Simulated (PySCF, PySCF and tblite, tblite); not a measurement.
# C7H8O: telling isomers apart by computed NMR, part 4 of 4

PySCF and tblite. Atoms count from 0. Earlier steps stand in the parts before.

## 22. The ensemble, isomer C: properties at KT2/cc-pVDZ

The job: settings as JSON, then the geometry in Å.

```
{"job": {"study": "conf", "smiles": "COc1ccccc1", "search": {"seed": 8775, "n_embed": 60, "ff_keep": 14, "window": 2.5, "nmax": 6, "temps": [250, 298.15, 350], "t_ref": 298.15, "order": 0.002}, "level": {"nmr": {"xc": "KT2", "basis": "cc-pVDZ", "grid": 1}, "sp": {"xc": "HF", "basis": "cc-pVDZ"}, "change": "KT2/cc-pVDZ; energies HF/cc-pVDZ; grid level 1"}, "kind": "conf"}, "charge": 0, "multiplicity": 1}
C     -2.688495    -0.051297    -0.178443
O     -1.640279     0.881635    -0.091757
C     -0.357308     0.420165    -0.069550
C      0.636048     1.396855     0.017487
C      1.966723     1.037105     0.045491
C      2.331696    -0.299479    -0.011964
C      1.349899    -1.267835    -0.097655
C      0.008932    -0.919452    -0.126902
H     -2.630693    -0.638320    -1.101040
H     -2.697738    -0.728241     0.682284
H     -3.606011     0.535211    -0.183662
H      0.333356     2.431231     0.061376
H      2.725471     1.802738     0.112088
H      3.373408    -0.581145     0.009898
H      1.622368    -2.312310    -0.142854
H     -0.734976    -1.697917    -0.194788
```

What it wrote:

```text
conformer  sym    E(xTB)   E(DFT)   G(298.15 K)  weight  dipole/D
    1     Cs      0.000    0.000    0.000   1.0000    1.350

mean shielding (ppm) by class
class atoms           250 K   298.15 K      350 K
  0 C  0            145.443    145.443    145.443
  1 O  1            230.582    230.582    230.582
  2 C  2             47.425     47.425     47.425
  3 C  3,7           94.113     94.113     94.113
  4 C  4,6           79.266     79.266     79.266
  5 C  5             87.519     87.519     87.519
  6 H  8,9,10        27.861     27.861     27.861
  7 H  11,15          25.13      25.13      25.13
  8 H  12,14          24.56      24.56      24.56
  9 H  13            24.936     24.936     24.936
```

It took 28 s on 1 thread of AMD EPYC 7R43, shared host. This counts the runs that the step sums up.

Against the first level, at 298 K (shieldings, ppm; largest changes first):

| atoms | B97-2/pcSseg-1 in chloroform | KT2/cc-pVDZ | change |
| --- | --- | --- | --- |
| C4, C6 | 54.1 | 79.3 | +25.2 |
| C2 | 22.4 | 47.4 | +25.0 |
| C5 | 63.8 | 87.5 | +23.7 |
| C3, C7 | 70.7 | 94.1 | +23.4 |
| C0 | 130.5 | 145.4 | +15.0 |
| H11, H15 | 24.70 | 25.13 | +0.43 |
| O1 | 230.2 | 230.6 | +0.4 |
| H12, H14 | 24.15 | 24.56 | +0.41 |
| H13 | 24.58 | 24.94 | +0.36 |
| H8, H9, H10 | 27.78 | 27.86 | +0.09 |

Weights: from B3LYP/def2-SVP in chloroform energies 1: 100 %; from HF/cc-pVDZ energies 1: 100 % (with a dispersion term where the level has one and the same thermal terms, so they don't follow from the SCF energies alone). Times: 36 s and 28 s.

## 23. The test of assignment

The job: settings as JSON, then the geometry in Å.

```
{"job": {"study": "set", "relation": "constitutional isomers", "members": [{"smiles": "[CH2:1]=[C:2]1[CH:3]=[CH:4][CH:5]=[C:6]1[O:7][CH3:8]"}, {"smiles": "[CH3:1][CH:2]=[C:3]1[CH:4]=[CH:5][O:6][CH:7]=[CH:8]1"}, {"smiles": "[CH3:1][O:2][c:3]1[cH:4][cH:5][cH:6][cH:7][cH:8]1"}, {"smiles": "[CH3:1]/[CH:2]=[CH:3]/[CH:4]=[C:5]1\\[CH:6]=[CH:7][O:8]1"}], "charge": 0, "search": {"seed": 8775, "n_embed": 60, "ff_keep": 14, "window": 2.5, "nmax": 6, "temps": [250, 298.15, 350], "t_ref": 298.15, "order": 0.002}, "level": {"nmr": {"xc": "B97-2", "basis": "pcSseg-1", "solvent": "chloroform"}, "sp": {"xc": "B3LYP", "basis": "def2-SVP", "solvent": "chloroform"}}, "dp4": {"C": [2.0, 10], "H": [0.12, 10]}, "second_levels": [{"nmr": {"xc": "KT2", "basis": "cc-pVDZ", "grid": 1}, "wide": true, "sp": {"xc": "HF", "basis": "cc-pVDZ"}, "change": "KT2/cc-pVDZ; energies HF/cc-pVDZ; grid level 1"}], "kind": "set"}, "charge": 0, "multiplicity": 1}
C     -1.778321     1.534918     0.428015
C     -1.221406     0.411817    -0.022201
C     -1.857596    -0.716569    -0.691859
C     -0.909980    -1.629689    -0.966642
C      0.384366    -1.159120    -0.499489
C      0.211243     0.054523     0.063966
O      1.084891     0.909935     0.642301
C      2.425981     0.485837     0.679710
H     -2.834659     1.720514     0.326771
H     -1.184701     2.293459     0.909391
H     -2.907272    -0.768158    -0.907723
H     -1.048695    -2.576998    -1.456709
H      1.295285    -1.717944    -0.605954
H      2.986017     1.280635     1.169398
H      2.529817    -0.442882     1.250185
H      2.817432     0.328666    -0.330571
```

What it wrote:

```text
isomer  G rel   conformers  SMILES
A    34.537      1   C=C1C=CC=C1OC
B    22.734      1   CC=C1C=COC=C1
C     0.000      1   COc1ccccc1
D    60.478      2   C/C=C/C=C1\C=CO1

signals of isomer C at the second level: probabilities [0.0, 0.0, 1.0, 0.0]
```

The 4 candidates (constitutional isomers), with energies and dipoles from their ensembles above, at 298 K; shieldings at B97-2/pcSseg-1 in chloroform:

| isomer | SMILES | conformers | ΔE | ΔG | μ rms (D) |
| --- | --- | --- | --- | --- | --- |
| A | C=C1C=CC=C1OC | 1 | 36.30 | 34.54 | 1.24 |
| B | CC=C1C=COC=C1 | 1 | 23.83 | 22.73 | 0.18 |
| C | COc1ccccc1 | 1 | 0.00 | 0.00 | 1.61 |
| D | C/C=C/C=C1\C=CO1 | 2 | 63.64 | 60.48 | 1.81 |

Energies in kcal/mol.

The signals of isomer C, computed at a second level (KT2/cc-pVDZ), stand in for a spectrum. The test takes 7 C values, 8 H values (hydrogens on carbon alone). Each candidate's shieldings are matched to them as sorted lists by a straight-line fit, or by a shift alone where signals are few or close (slope 1; a small slope inflates the errors), and the errors are weighed by Student-t tails (C: width 2.0 ppm, H: width 0.12 ppm).

| candidate | C slope | C mean error | C largest | H slope | H mean error | H largest | P(C) | P(H) | P(all) |
| --- | --- | --- | --- | --- | --- | --- | --- | --- | --- |
| A | 1.13 | 6.1 | 14.9 | 0.71 | 0.25 | 0.82 | 0.0 | 0.0 | 0.0 |
| B | 1.45 | 7.7 | 16.5 | 1.41 | 0.15 | 0.61 | 0.0 | 0.0 | 0.0 |
| C | 1.11 | 1.1 | 2.4 | 1.10 | 0.02 | 0.05 | 100.0 | 100.0 | 100.0 |
| D | 1.57 | 6.6 | 17.1 | 1.45 | 0.13 | 0.50 | 0.0 | 0.0 | 0.0 |

Errors in ppm, probabilities in per cent.

## 24. Summary of results

What follows sums up all 4 parts.

```
                                                    quantity                                                 value
                                        conformers, isomer A  1; the first in weight is no. 1 (Cs), 100 % at 298 K
                           root-mean-square dipole, isomer A                                                1.24 D
averaged ¹³C shifts, isomer A (B97-2/pcSseg-1 in chloroform)    162.7, 151.0, 138.3, 128.0, 116.1, 102.3, 58.6 ppm
 averaged ¹H shifts, isomer A (B97-2/pcSseg-1 in chloroform)                6.55, 6.51, 6.17, 5.77, 5.31, 3.99 ppm
                                        conformers, isomer B  1; the first in weight is no. 1 (Cs), 100 % at 298 K
                           root-mean-square dipole, isomer B                                                0.18 D
averaged ¹³C shifts, isomer B (B97-2/pcSseg-1 in chloroform)    148.6, 146.0, 128.9, 118.7, 111.5, 110.9, 15.8 ppm
 averaged ¹H shifts, isomer B (B97-2/pcSseg-1 in chloroform)                6.73, 6.56, 6.07, 5.74, 4.75, 1.79 ppm
                                        conformers, isomer C  1; the first in weight is no. 1 (Cs), 100 % at 298 K
                           root-mean-square dipole, isomer C                                                1.61 D
averaged ¹³C shifts, isomer C (B97-2/pcSseg-1 in chloroform)                  164.4, 132.8, 123.0, 116.1, 56.4 ppm
 averaged ¹H shifts, isomer C (B97-2/pcSseg-1 in chloroform)                            7.65, 7.23, 7.10, 4.03 ppm
                                        conformers, isomer D   2; the first in weight is no. 1 (Cs), 99 % at 298 K
                           root-mean-square dipole, isomer D                                                1.81 D
averaged ¹³C shifts, isomer D (B97-2/pcSseg-1 in chloroform)    165.4, 163.0, 141.2, 127.9, 113.0, 106.5, 23.4 ppm
 averaged ¹H shifts, isomer D (B97-2/pcSseg-1 in chloroform)                7.57, 6.30, 6.25, 5.96, 5.92, 2.07 ppm
                                       lowest in free energy                                              isomer C
                                  signals of C (KT2/cc-pVDZ)                                     best fit C, 100 %
```

The search found one conformer for isomer A in the window, so the averages are its own values. The search found one conformer for isomer B in the window, so the averages are its own values. The search found one conformer for isomer C in the window, so the averages are its own values. Conformer 1 leads for isomer D with 99 % at 298 K, and its share goes from 100 % at 250 K to 97 % at 350 K. Between B97-2/pcSseg-1 in chloroform and KT2/cc-pVDZ, C4 of isomer C changes most, by 25.2 ppm of raw shielding. The test names the right isomer, C, with 100 %. The stand-in spectrum is computed, so it shares geometries and errors with the candidates; a measured one would test harder.
